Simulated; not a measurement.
# TiO2: the cost of one run

Computed with an electronic-structure code (DFT LDA, scalar-relativistic, plane waves, PAW, unless a step's input says otherwise).

18 further runs of the same task are left out: 1 for a known fault of the program, 17 set aside as unsound or not needed. Runs told in other sessions of the task aren't counted.

### 1 The starting structure

It takes space group P4_2/mnm (No. 136, tetragonal). Conventional cell: a = 4.549 Å, b = 4.549 Å, c = 2.917 Å, α = 90.00°, β = 90.00°, γ = 90.00°. Around Ti (site symmetry mmm) lie 6 O at 1.93 to 1.96 Å. Around O (site symmetry m2m) lie 3 Ti at 1.93 to 1.96 Å.

Structure file:

```
CELL_PARAMETERS angstrom
4.54912 0.00000 0.00000
0.00000 4.54912 0.00000
0.00000 0.00000 2.91749
ATOMIC_POSITIONS crystal
Ti 0.00000 0.00000 0.00000
Ti 0.50000 0.50000 0.50000
O 0.30395 0.30395 0.00000
O 0.19605 0.80395 0.50000
O 0.69605 0.69605 0.00000
O 0.80395 0.19605 0.50000
```

This cell was relaxed beforehand with the same method: volume 10.06 Å³/atom, gap on the mesh 1.86 eV.

### 2 Plan of the line

The energy is mapped over the lattice constants a and c of the conventional cell.

The axes are (1) lattice constant a (and b): 7 values from 4.231 to 4.868 Å; (2) lattice constant c: 7 values from 2.684 to 3.151 Å.

Nothing else is relaxed (fractional coordinates fixed). Energies count from the relaxed crystal. Points are written as (first, second).

### 3 Point (4.231 Å, 3.151 Å)

Contents of input.yaml:

```yaml
crystal:
  lattice:
    - [4.2307, 0.0, 0.0]
    - [0.0, 4.2307, 0.0]
    - [0.0, 0.0, 3.1509]
  atoms:
    - { symbol: Ti, position: [0.0, 0.0, 0.0] }
    - { symbol: Ti, position: [0.5, 0.5, 0.5] }
    - { symbol: O, position: [0.3039457556, 0.3039457556, 0.0] }
    - { symbol: O, position: [0.1960542444, 0.8039457556, 0.5] }
    - { symbol: O, position: [0.6960542444, 0.6960542444, 0.0] }
    - { symbol: O, position: [0.8039457556, 0.1960542444, 0.5] }
basis:
  ecutwfc: 520.0
kpoints:
  mp_grid: { grid: [6, 6, 10] }
hamiltonian:
  xc: lda
  pseudopotentials: { kind: paw, paw: { folder: soft_1 } }
scf:
  occupations: { method: gaussian, width: 0.05 }
output:
  forces: true
  stress: true
  eigenvalues: true
  write_density: true
  write_potential: true
  elf: true
  volumetric_format: npy
```

On the command line:

```console
$ dft run input.yaml --threads 2 --pin off --max-ram 4096MiB --backend cpu --events-out ev --progress --plain --runs-dir out
```

What time and memory should one allow on 2 threads of Arm Neoverse N1, shared host?

About 9.9 s, with a peak of 0.38 GiB.
